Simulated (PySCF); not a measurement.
**C₂H₆O₂Si₂: core binding energies at several levels of theory**

How much do the core binding energies of C₂H₆O₂Si₂ (`C#C[Si@@H](O)O[SiH3]`) depend on the level of theory, and what does each level cost?

The runs use PySCF 2.14.0, with density-fitted response routines of our own; the level of theory stands in each step. All values are computed, except where a source is named. Atoms are numbered from 0 throughout.

## Step 1: The molecule as given

12 atoms, charge 0, multiplicity 1; geometry from: GFN2-xTB. The atoms were then displaced at random by about 0.01 Å, so the start is not that level's minimum.

Bonds of the start (Å): C0–C1 1.20, C1–Si2 1.86, Si2–O3 1.65, Si2–O4 1.61, O4–Si5 1.63, C0–H6 1.06, Si2–H7 1.43, O3–H8 0.96, Si5–H9 1.45, Si5–H10 1.46, Si5–H11 1.47.

## Step 2: Geometry optimisation at PBE0-D3(BJ)/def2-SVP

The job: settings as JSON, then the geometry in Å.

```
{"job": {"xc": "PBE0", "basis": "def2-SVP", "d3": "d3bj", "grid": 1, "shake": 0.01, "kind": "geom"}, "charge": 0, "multiplicity": 1}
C      2.174640     1.285740    -1.447530
C      1.426800     0.411910    -1.104020
Si     0.283780    -0.959560    -0.574740
O      1.156770    -2.189880     0.084060
O     -0.705430    -0.341700     0.538680
Si    -1.837460     0.654250     1.149190
H      2.799810     2.089380    -1.759100
H     -0.429770    -1.556210    -1.656760
H      1.554510    -2.113790     0.953650
H     -1.426810     2.027800     0.909380
H     -3.104710     0.335910     0.491100
H     -1.852450     0.327890     2.583570
```

On the command line:

```bash
> OMP_NUM_THREADS=1 python probes_run.py task.json out
```

The driver reads the jobs from task.json and runs them one after another.

What it wrote:

```text
step   0  E = -808.45266104  max force = 0.033727
step   1  E = -808.45869320  max force = 0.005184
step   2  E = -808.45906961  max force = 0.002034
step   3  E = -808.45914873  max force = 0.001133
step   4  E = -808.45923930  max force = 0.000898
step   5  E = -808.45929499  max force = 0.000822
step   6  E = -808.45933822  max force = 0.000810
step   7  E = -808.45936254  max force = 0.000645
step   8  E = -808.45938304  max force = 0.000449
step   9  E = -808.45940526  max force = 0.000546
step  10  E = -808.45942638  max force = 0.000618
step  11  E = -808.45944047  max force = 0.000366
optimisation converged
```

It took 68 s on 1 thread of Arm Neoverse V2, shared host; peak memory 0.51 GiB.

Relaxation path:

| step | energy from step 0 (eV) | largest force component (eV/Å) |
| --- | --- | --- |
| 0 | 0.0000 | 1.7343 |
| 1 | -0.1641 | 0.2666 |
| 2 | -0.1744 | 0.1046 |
| 3 | -0.1765 | 0.0583 |
| 4 | -0.1790 | 0.0462 |
| 5 | -0.1805 | 0.0423 |
| 6 | -0.1817 | 0.0417 |
| 7 | -0.1824 | 0.0332 |
| 8 | -0.1829 | 0.0231 |
| 9 | -0.1835 | 0.0281 |
| 10 | -0.1841 | 0.0318 |
| 11 | -0.1845 | 0.0188 |

Close pairs (by a distance rule), those that changed most:

| bond | before (Å) | after (Å) | change (Å) |
| --- | --- | --- | --- |
| Si2–H7 | 1.427 | 1.478 | +0.051 |
| Si5–H9 | 1.454 | 1.493 | +0.040 |
| Si2–O4 | 1.612 | 1.645 | +0.033 |
| Si5–H10 | 1.463 | 1.493 | +0.030 |
| O4–Si5 | 1.627 | 1.656 | +0.030 |
| C1–Si2 | 1.862 | 1.838 | -0.025 |
| Si5–H11 | 1.471 | 1.490 | +0.019 |
| C0–C1 | 1.200 | 1.217 | +0.017 |

The next job starts from the end point, and lists it.

| at the end point | value |
| --- | --- |
| point group (found at 0.08 Å tolerance) | C1 |
| rotational constants (GHz, main isotopes) | 3.052, 1.495, 1.074 |
| dipole moment (D) | 1.94 |

## Step 3: Core-electron binding energies: SCAN, X2C

The job: settings as JSON, then the geometry in Å.

```
{"job": {"kind": "xps"}, "charge": 0, "multiplicity": 1}
C      2.045832     1.233480    -1.470989
C      1.346405     0.317851    -1.078483
Si     0.300413    -1.070827    -0.483599
O      1.245499    -2.242247     0.187199
O     -0.751872    -0.459890     0.623827
Si    -1.839243     0.686683     1.120573
H      2.660124     2.043293    -1.823823
H     -0.429997    -1.710984    -1.597849
H      1.928285    -1.958212     0.801955
H     -1.255749     2.053293     0.973667
H     -3.087532     0.596363     0.305956
H     -2.163559     0.435075     2.553022
```

Level: delta-SCF UKS SCAN, pcX-2 on the ionised atom, pcseg-1 elsewhere, spin-free X2C.

What it wrote:

```text
ground state, core basis on atom 0 (C), 153 functions
  cycle   1  E = -810.19505619  |g| = 1.00e+00
  cycle   2  E = -809.69846236  |g| = 1.85e+00
  cycle   3  E = -810.37348597  |g| = 2.65e-01
  cycle   4  E = -810.38749888  |g| = 1.43e-01
  cycle   5  E = -810.39111702  |g| = 7.88e-02
  cycle   6  E = -810.39272954  |g| = 1.39e-02
  cycle   7  E = -810.39276696  |g| = 6.26e-03
  cycle   8  E = -810.39277264  |g| = 1.01e-03
  cycle   9  E = -810.39277266  |g| = 1.60e-04
  E(ground) = -810.46775481 Eh
hole in C 1s of atom 0
  cycle   1  E = -799.12874537  |g| = 1.50e+00
  cycle   2  E = -794.39995898  |g| = 2.56e+00
  cycle   3  E = -799.16028460  |g| = 9.41e-01
  cycle   4  E = -799.40427986  |g| = 7.81e-01
  cycle   5  E = -799.67333128  |g| = 2.67e-01
  cycle   6  E = -799.69683495  |g| = 1.42e-01
  cycle   7  E = -799.70540464  |g| = 3.88e-02
  cycle   8  E = -799.70619142  |g| = 2.31e-02
  cycle   9  E = -799.70656432  |g| = 1.04e-02
  cycle  10  E = -799.70679789  |g| = 6.11e-03
  cycle  11  E = -799.70690101  |g| = 2.84e-03
  cycle  12  E = -799.70691705  |g| = 9.80e-04
  cycle  13  E = -799.70691758  |g| = 2.58e-04
  E(ion) = -799.78034256 Eh   <S^2> = 0.8614   hole on atom = 1.000   binding energy = 290.819 eV
ground state, core basis on atom 1 (C), 153 functions
  cycle   1  E = -810.39356977  |g| = 6.62e-02
  cycle   2  E = -810.39114318  |g| = 1.02e-01
  cycle   3  E = -810.39325646  |g| = 4.84e-02
  cycle   4  E = -810.39389191  |g| = 5.51e-03
  cycle   5  E = -810.39389800  |g| = 1.64e-03
  cycle   6  E = -810.39389977  |g| = 2.48e-04
  E(ground) = -810.46889844 Eh
hole in C 1s of atom 1
  cycle   1  E = -799.14877260  |g| = 1.51e+00
  cycle   2  E = -793.63192757  |g| = 2.63e+00
  cycle   3  E = -798.64478771  |g| = 1.14e+00
  cycle   4  E = -799.63685501  |g| = 4.08e-01
  cycle   5  E = -799.64360914  |g| = 3.99e-01
  cycle   6  E = -799.71824226  |g| = 6.10e-02
  cycle   7  E = -799.72028662  |g| = 3.06e-02
  cycle   8  E = -799.72083187  |g| = 1.38e-02
  cycle   9  E = -799.72116095  |g| = 7.94e-03
  cycle  10  E = -799.72132467  |g| = 6.64e-03
  cycle  11  E = -799.72137346  |g| = 4.13e-03
  cycle  12  E = -799.72139512  |g| = 1.24e-03
  cycle  13  E = -799.72139706  |g| = 3.65e-04
  E(ion) = -799.79471222 Eh   <S^2> = 0.8634   hole on atom = 1.000   binding energy = 290.459 eV
ground state, core basis on atom 2 (Si), 164 functions
  cycle   1  E = -810.50082051  |g| = 2.93e-01
  cycle   2  E = -810.49882279  |g| = 1.09e-01
  cycle   3  E = -810.48760070  |g| = 2.25e-01
  cycle   4  E = -810.50140512  |g| = 3.03e-02
  cycle   5  E = -810.50159478  |g| = 3.31e-03
  cycle   6  E = -810.50159682  |g| = 1.25e-03
  cycle   7  E = -810.50159633  |g| = 3.40e-04
  E(ground) = -810.53425433 Eh
hole in Si 1s of atom 2
  cycle   1  E = -741.52441679  |g| = 4.35e+00
  cycle   2  E = -741.16087673  |g| = 2.35e+00
  cycle   3  E = -741.35226385  |g| = 1.44e+00
  cycle   4  E = -742.27008490  |g| = 7.35e-01
  cycle   5  E = -742.53119805  |g| = 2.65e-01
  cycle   6  E = -742.56630706  |g| = 7.36e-02
  cycle   7  E = -742.56792667  |g| = 4.07e-02
  cycle   8  E = -742.56859996  |g| = 8.69e-03
  cycle   9  E = -742.56864468  |g| = 2.07e-03
  cycle  10  E = -742.56864827  |g| = 6.21e-04
  cycle  11  E = -742.56864795  |g| = 2.94e-04
  E(ion) = -742.60970483 Eh   <S^2> = 0.7520   hole on atom = 1.000   binding energy = 1848.321 eV
hole in Si 2p of atom 2
  cycle   1  E = -806.19168538  |g| = 1.24e+00
  cycle   2  E = -805.72410141  |g| = 1.36e+00
  cycle   3  E = -806.17313584  |g| = 7.77e-01
  cycle   4  E = -806.47224412  |g| = 2.71e-01
  cycle   5  E = -806.50620195  |g| = 9.09e-02
  cycle   6  E = -806.50986910  |g| = 3.21e-02
  cycle   7  E = -806.51028946  |g| = 1.27e-02
  cycle   8  E = -806.51035427  |g| = 3.66e-03
  cycle   9  E = -806.51036111  |g| = 7.37e-04
  cycle  10  E = -806.51036102  |g| = 1.74e-04
  E(ion) = -806.55412943 Eh   <S^2> = 0.7515   hole on atom = 1.003   binding energy = 108.305 eV
  2p3/2 = 108.125 eV   2p1/2 = 108.751 eV
ground state, core basis on atom 3 (O), 153 functions
  cycle   1  E = -810.42203527  |g| = 1.01e-01
  cycle   2  E = -810.42123400  |g| = 8.03e-02
  cycle   3  E = -810.42162120  |g| = 6.38e-02
  cycle   4  E = -810.42230109  |g| = 2.18e-02
  cycle   5  E = -810.42242056  |g| = 3.67e-03
  cycle   6  E = -810.42242492  |g| = 7.79e-04
  cycle   7  E = -810.42242514  |g| = 2.53e-04
  E(ground) = -810.49377449 Eh
hole in O 1s of atom 3
  cycle   1  E = -789.81129326  |g| = 2.22e+00
  cycle   2  E = -787.49930950  |g| = 2.54e+00
  cycle   3  E = -790.33551949  |g| = 7.31e-01
  cycle   4  E = -790.41667583  |g| = 6.04e-01
  cycle   5  E = -790.56648291  |g| = 3.23e-01
  cycle   6  E = -790.62053596  |g| = 1.03e-01
  cycle   7  E = -790.62456129  |g| = 3.68e-02
  cycle   8  E = -790.62511590  |g| = 6.11e-03
  cycle   9  E = -790.62513261  |g| = 2.33e-03
  cycle  10  E = -790.62513420  |g| = 8.55e-04
  cycle  11  E = -790.62513623  |g| = 2.18e-04
  E(ion) = -790.69677784 Eh   <S^2> = 0.7612   hole on atom = 1.000   binding energy = 538.704 eV
ground state, core basis on atom 4 (O), 153 functions
  cycle   1  E = -810.42456799  |g| = 1.37e-01
  cycle   2  E = -810.41849316  |g| = 2.09e-01
  cycle   3  E = -810.42626690  |g| = 3.95e-02
  cycle   4  E = -810.42630206  |g| = 3.18e-02
  cycle   5  E = -810.42655697  |g| = 5.76e-03
  cycle   6  E = -810.42656278  |g| = 1.33e-03
  cycle   7  E = -810.42656284  |g| = 1.37e-04
  E(ground) = -810.49744012 Eh
hole in O 1s of atom 4
  cycle   1  E = -789.82218196  |g| = 2.23e+00
  cycle   2  E = -789.27143159  |g| = 2.24e+00
  cycle   3  E = -790.51712819  |g| = 5.63e-01
  cycle   4  E = -790.41827044  |g| = 6.40e-01
  cycle   5  E = -790.64948296  |g| = 1.20e-01
  cycle   6  E = -790.65555877  |g| = 6.08e-02
  cycle   7  E = -790.65695001  |g| = 1.51e-02
  cycle   8  E = -790.65706186  |g| = 4.37e-03
  cycle   9  E = -790.65707298  |g| = 9.23e-04
  cycle  10  E = -790.65707273  |g| = 2.82e-04
  E(ion) = -790.72762946 Eh   <S^2> = 0.7618   hole on atom = 1.000   binding energy = 537.964 eV
ground state, core basis on atom 5 (Si), 164 functions
  cycle   1  E = -810.48693630  |g| = 3.11e-01
  cycle   2  E = -810.48066845  |g| = 2.21e-01
  cycle   3  E = -810.48288140  |g| = 1.86e-01
  cycle   4  E = -810.48947489  |g| = 1.70e-02
  cycle   5  E = -810.48951323  |g| = 6.11e-03
  cycle   6  E = -810.48952199  |g| = 2.31e-03
  cycle   7  E = -810.48952160  |g| = 1.09e-03
  cycle   8  E = -810.48952394  |g| = 2.23e-04
  E(ground) = -810.52252395 Eh
hole in Si 1s of atom 5
  cycle   1  E = -741.53664731  |g| = 4.35e+00
  cycle   2  E = -740.11306767  |g| = 2.43e+00
  cycle   3  E = -733.78032426  |g| = 2.79e+00
  cycle   4  E = -742.44223826  |g| = 5.18e-01
  cycle   5  E = -742.50938786  |g| = 4.18e-01
  cycle   6  E = -742.57490820  |g| = 1.37e-01
  cycle   7  E = -742.58394455  |g| = 3.04e-02
  cycle   8  E = -742.58416271  |g| = 2.25e-02
  cycle   9  E = -742.58427302  |g| = 1.80e-02
  cycle  10  E = -742.58443752  |g| = 4.97e-03
  cycle  11  E = -742.58444638  |g| = 1.76e-03
  cycle  12  E = -742.58444842  |g| = 2.36e-04
  E(ion) = -742.62556956 Eh   <S^2> = 0.7522   hole on atom = 1.000   binding energy = 1847.570 eV
hole in Si 2p of atom 5
  cycle   1  E = -806.19833832  |g| = 1.23e+00
  cycle   2  E = -804.62854740  |g| = 1.51e+00
  cycle   3  E = -806.15050796  |g| = 7.41e-01
  cycle   4  E = -806.47372357  |g| = 2.55e-01
  cycle   5  E = -806.48537651  |g| = 2.42e-01
  cycle   6  E = -806.50863767  |g| = 9.70e-02
  cycle   7  E = -806.51313037  |g| = 3.06e-02
  cycle   8  E = -806.51359756  |g| = 7.22e-03
  cycle   9  E = -806.51362816  |g| = 2.31e-03
  cycle  10  E = -806.51362996  |g| = 1.02e-03
  cycle  11  E = -806.51362896  |g| = 2.95e-04
  E(ion) = -806.55749982 Eh   <S^2> = 0.7514   hole on atom = 1.003   binding energy = 107.894 eV
  2p3/2 = 107.643 eV   2p1/2 = 108.269 eV
```

Wall time 55 s (1 thread of Arm Neoverse V2, shared host); peak memory 0.61 GiB.

Binding energies by hole, beside the orbital energy of the ground state; the difference holds orbital relaxation and, for a density functional, its self-interaction error:

| hole | stands for | environment | ΔSCF (eV; 2p as the shell's mean) | −ε (eV) | ⟨S²⟩ |
| --- | --- | --- | --- | --- | --- |
| C1s on C0 | C0 | terminal alkyne carbon | 290.82 (doubtful) | 274.1 | 0.861 |
| C1s on C1 | C1 | alkyne carbon | 290.46 (doubtful) | 273.6 | 0.863 |
| Si1s on Si2 | Si2 | silicon bonded to C, 2 O, H | 1848.32 | 1794.8 | 0.752 |
| Si2p on Si2 | Si2 | silicon bonded to C, 2 O, H | 108.33 | 97.4 | 0.751 |
| O1s on O3 | O3 | oxygen bonded to Si, H | 538.70 | 516.8 | 0.761 |
| O1s on O4 | O4 | oxygen bonded to 2 Si | 537.96 | 516.6 | 0.762 |
| Si1s on Si5 | Si5 | silicon bonded to O, 3 H | 1847.57 | 1794.1 | 0.752 |
| Si2p on Si5 | Si5 | silicon bonded to O, 3 H | 107.85 | 96.8 | 0.751 |

Doubtful: the ion did not converge, its hole moved, or its ⟨S²⟩ is well above 0.75.

With the spin-orbit splitting: Si2 2p3/2 108.13, 2p1/2 108.75 eV; Si5 2p3/2 107.64, 2p1/2 108.27 eV. The table gives each 2p level as the mean over the whole 2p shell (two parts 2p3/2, one part 2p1/2), which differs a little from the single hole in the log.

## Step 4: Core holes by ΔSCF: B3LYP, X2C

The job, as its differences from that of step 3:

```diff
@@ -1,2 +1,2 @@
-{"job": {"kind": "xps"}, "charge": 0, "multiplicity": 1}
+{"job": {"kind": "xps", "xc": "B3LYP"}, "charge": 0, "multiplicity": 1}
 C      2.045832     1.233480    -1.470989
```

Method: delta-SCF UKS B3LYP, pcX-2 on the ionised atom, pcseg-1 elsewhere, spin-free X2C.

What it wrote:

```text
ground state, core basis on atom 0 (C), 153 functions
  cycle   1  E = -810.35935463  |g| = 1.00e+00
  cycle   2  E = -809.99671618  |g| = 1.69e+00
  cycle   3  E = -810.54511503  |g| = 1.64e-01
  cycle   4  E = -810.55050078  |g| = 7.75e-02
  cycle   5  E = -810.55142927  |g| = 4.60e-02
  cycle   6  E = -810.55194304  |g| = 8.37e-03
  cycle   7  E = -810.55195715  |g| = 3.35e-03
  cycle   8  E = -810.55195706  |g| = 3.84e-04
  E(ground) = -810.55179362 Eh
hole in C 1s of atom 0
  cycle   1  E = -799.29105868  |g| = 1.51e+00
  cycle   2  E = -795.45301233  |g| = 2.59e+00
  cycle   3  E = -799.50482541  |g| = 7.85e-01
  cycle   4  E = -799.64440341  |g| = 6.88e-01
  cycle   5  E = -799.84419151  |g| = 1.74e-01
  cycle   6  E = -799.85459692  |g| = 8.20e-02
  cycle   7  E = -799.85741658  |g| = 1.95e-02
  cycle   8  E = -799.85761964  |g| = 9.60e-03
  cycle   9  E = -799.85767788  |g| = 4.44e-03
  cycle  10  E = -799.85771162  |g| = 2.18e-03
  cycle  11  E = -799.85773141  |g| = 7.45e-04
  cycle  12  E = -799.85773262  |g| = 1.45e-04
  E(ion) = -799.85757689 Eh   <S^2> = 0.7873   hole on atom = 1.000   binding energy = 291.004 eV
ground state, core basis on atom 1 (C), 153 functions
  cycle   1  E = -810.55276287  |g| = 4.56e-02
  cycle   2  E = -810.55223592  |g| = 5.04e-02
  cycle   3  E = -810.55260834  |g| = 3.25e-02
  cycle   4  E = -810.55287416  |g| = 4.07e-03
  cycle   5  E = -810.55287982  |g| = 7.01e-04
  cycle   6  E = -810.55287853  |g| = 8.84e-05
  E(ground) = -810.55279345 Eh
hole in C 1s of atom 1
  cycle   1  E = -799.31234952  |g| = 1.51e+00
  cycle   2  E = -796.51861236  |g| = 2.37e+00
  cycle   3  E = -799.67578121  |g| = 5.33e-01
  cycle   4  E = -799.71481516  |g| = 6.02e-01
  cycle   5  E = -799.86702334  |g| = 1.11e-01
  cycle   6  E = -799.87229929  |g| = 4.18e-02
  cycle   7  E = -799.87308066  |g| = 1.55e-02
  cycle   8  E = -799.87322407  |g| = 4.91e-03
  cycle   9  E = -799.87328224  |g| = 3.31e-03
  cycle  10  E = -799.87331169  |g| = 2.83e-03
  cycle  11  E = -799.87332306  |g| = 7.05e-04
  cycle  12  E = -799.87332296  |g| = 1.43e-04
  E(ion) = -799.87321803 Eh   <S^2> = 0.7867   hole on atom = 1.000   binding energy = 290.606 eV
ground state, core basis on atom 2 (Si), 164 functions
  cycle   1  E = -810.63228265  |g| = 1.72e-01
  cycle   2  E = -810.63250532  |g| = 5.27e-02
  cycle   3  E = -810.63270801  |g| = 2.78e-02
  cycle   4  E = -810.63280058  |g| = 1.58e-02
  cycle   5  E = -810.63286171  |g| = 2.44e-03
  cycle   6  E = -810.63286395  |g| = 6.65e-04
  cycle   7  E = -810.63286312  |g| = 1.13e-04
  E(ground) = -810.63261137 Eh
hole in Si 1s of atom 2
  cycle   1  E = -741.69458120  |g| = 4.39e+00
  cycle   2  E = -741.73205055  |g| = 2.15e+00
  cycle   3  E = -742.03131017  |g| = 1.17e+00
  cycle   4  E = -742.56320469  |g| = 6.08e-01
  cycle   5  E = -742.73963613  |g| = 1.83e-01
  cycle   6  E = -742.75537166  |g| = 5.15e-02
  cycle   7  E = -742.75627202  |g| = 1.84e-02
  cycle   8  E = -742.75642469  |g| = 3.63e-03
  cycle   9  E = -742.75643180  |g| = 6.93e-04
  cycle  10  E = -742.75643116  |g| = 3.77e-04
  E(ion) = -742.75624983 Eh   <S^2> = 0.7515   hole on atom = 1.000   binding energy = 1847.010 eV
hole in Si 2p of atom 2
  cycle   1  E = -806.33146086  |g| = 1.24e+00
  cycle   2  E = -806.11588076  |g| = 1.19e+00
  cycle   3  E = -806.46631092  |g| = 6.00e-01
  cycle   4  E = -806.63493629  |g| = 1.87e-01
  cycle   5  E = -806.65060444  |g| = 6.20e-02
  cycle   6  E = -806.65224487  |g| = 2.14e-02
  cycle   7  E = -806.65242862  |g| = 4.87e-03
  cycle   8  E = -806.65244138  |g| = 8.21e-04
  cycle   9  E = -806.65244201  |g| = 2.96e-04
  E(ion) = -806.65225042 Eh   <S^2> = 0.7519   hole on atom = 1.003   binding energy = 108.311 eV
  2p3/2 = 108.135 eV   2p1/2 = 108.757 eV
ground state, core basis on atom 3 (O), 153 functions
  cycle   1  E = -810.58007920  |g| = 6.97e-02
  cycle   2  E = -810.57987742  |g| = 4.47e-02
  cycle   3  E = -810.57994673  |g| = 3.94e-02
  cycle   4  E = -810.58022800  |g| = 9.31e-03
  cycle   5  E = -810.58024831  |g| = 2.23e-03
  cycle   6  E = -810.58024959  |g| = 2.93e-04
  E(ground) = -810.58013596 Eh
hole in O 1s of atom 3
  cycle   1  E = -789.98342153  |g| = 2.23e+00
  cycle   2  E = -789.57665932  |g| = 2.16e+00
  cycle   3  E = -790.72309855  |g| = 4.00e-01
  cycle   4  E = -790.70292417  |g| = 3.93e-01
  cycle   5  E = -790.78612804  |g| = 8.89e-02
  cycle   6  E = -790.78996449  |g| = 2.49e-02
  cycle   7  E = -790.79023018  |g| = 8.02e-03
  cycle   8  E = -790.79025237  |g| = 2.33e-03
  cycle   9  E = -790.79025648  |g| = 4.43e-04
  E(ion) = -790.79005816 Eh   <S^2> = 0.7565   hole on atom = 1.000   binding energy = 538.515 eV
ground state, core basis on atom 4 (O), 153 functions
  cycle   1  E = -810.58289383  |g| = 8.34e-02
  cycle   2  E = -810.58167782  |g| = 9.99e-02
  cycle   3  E = -810.58333490  |g| = 2.87e-02
  cycle   4  E = -810.58345155  |g| = 1.22e-02
  cycle   5  E = -810.58348545  |g| = 2.10e-03
  cycle   6  E = -810.58348697  |g| = 6.93e-04
  cycle   7  E = -810.58348791  |g| = 6.37e-05
  E(ground) = -810.58333041 Eh
hole in O 1s of atom 4
  cycle   1  E = -789.99386581  |g| = 2.25e+00
  cycle   2  E = -789.61005534  |g| = 2.18e+00
  cycle   3  E = -790.76189961  |g| = 3.97e-01
  cycle   4  E = -790.73222480  |g| = 4.19e-01
  cycle   5  E = -790.82195677  |g| = 6.53e-02
  cycle   6  E = -790.82366180  |g| = 2.97e-02
  cycle   7  E = -790.82399586  |g| = 5.91e-03
  cycle   8  E = -790.82401445  |g| = 1.44e-03
  cycle   9  E = -790.82401483  |g| = 2.42e-04
  E(ion) = -790.82385430 Eh   <S^2> = 0.7566   hole on atom = 1.000   binding energy = 537.683 eV
ground state, core basis on atom 5 (Si), 164 functions
  cycle   1  E = -810.62070813  |g| = 1.81e-01
  cycle   2  E = -810.61908882  |g| = 1.28e-01
  cycle   3  E = -810.62044816  |g| = 8.75e-02
  cycle   4  E = -810.62184102  |g| = 1.10e-02
  cycle   5  E = -810.62185830  |g| = 2.11e-03
  cycle   6  E = -810.62186023  |g| = 4.59e-04
  E(ground) = -810.62190199 Eh
hole in Si 1s of atom 5
  cycle   1  E = -741.70798448  |g| = 4.38e+00
  cycle   2  E = -740.50188105  |g| = 2.35e+00
  cycle   3  E = -734.55637421  |g| = 2.64e+00
  cycle   4  E = -742.66200656  |g| = 4.75e-01
  cycle   5  E = -742.72041979  |g| = 3.55e-01
  cycle   6  E = -742.76701535  |g| = 1.10e-01
  cycle   7  E = -742.77246377  |g| = 2.47e-02
  cycle   8  E = -742.77260271  |g| = 2.10e-02
  cycle   9  E = -742.77279925  |g| = 6.08e-03
  cycle  10  E = -742.77281962  |g| = 2.51e-03
  cycle  11  E = -742.77282142  |g| = 9.27e-04
  cycle  12  E = -742.77282280  |g| = 1.04e-04
  E(ion) = -742.77287133 Eh   <S^2> = 0.7517   hole on atom = 1.000   binding energy = 1846.266 eV
hole in Si 2p of atom 5
  cycle   1  E = -806.33912358  |g| = 1.22e+00
  cycle   2  E = -806.16753984  |g| = 1.09e+00
  cycle   3  E = -806.61346787  |g| = 2.59e-01
  cycle   4  E = -806.65008004  |g| = 1.14e-01
  cycle   5  E = -806.65111975  |g| = 1.04e-01
  cycle   6  E = -806.65667806  |g| = 1.98e-02
  cycle   7  E = -806.65686480  |g| = 5.49e-03
  cycle   8  E = -806.65687523  |g| = 2.08e-03
  cycle   9  E = -806.65687734  |g| = 4.55e-04
  E(ion) = -806.65693057 Eh   <S^2> = 0.7516   hole on atom = 1.002   binding energy = 107.892 eV
  2p3/2 = 107.644 eV   2p1/2 = 108.264 eV
```

It took 73 s on 1 thread of Arm Neoverse V2, shared host; peak memory 0.7 GiB.

Binding energies by hole, beside the orbital energy of the ground state; the difference holds orbital relaxation and, for a density functional, its self-interaction error:

| hole | stands for | environment | ΔSCF (eV; 2p as the shell's mean) | −ε (eV) | ⟨S²⟩ |
| --- | --- | --- | --- | --- | --- |
| C1s on C0 | C0 | terminal alkyne carbon | 291.00 | 277.5 | 0.787 |
| C1s on C1 | C1 | alkyne carbon | 290.61 | 276.9 | 0.787 |
| Si1s on Si2 | Si2 | silicon bonded to C, 2 O, H | 1847.01 | 1804.3 | 0.752 |
| Si2p on Si2 | Si2 | silicon bonded to C, 2 O, H | 108.34 | 100.0 | 0.752 |
| O1s on O3 | O3 | oxygen bonded to Si, H | 538.52 | 521.1 | 0.757 |
| O1s on O4 | O4 | oxygen bonded to 2 Si | 537.68 | 520.9 | 0.757 |
| Si1s on Si5 | Si5 | silicon bonded to O, 3 H | 1846.27 | 1803.6 | 0.752 |
| Si2p on Si5 | Si5 | silicon bonded to O, 3 H | 107.85 | 99.4 | 0.752 |

With the spin-orbit splitting: Si2 2p3/2 108.13, 2p1/2 108.76 eV; Si5 2p3/2 107.64, 2p1/2 108.26 eV. The table gives each 2p level as the mean over the whole 2p shell (two parts 2p3/2, one part 2p1/2), which differs a little from the single hole in the log.

(Continued in part 2 of 4.)
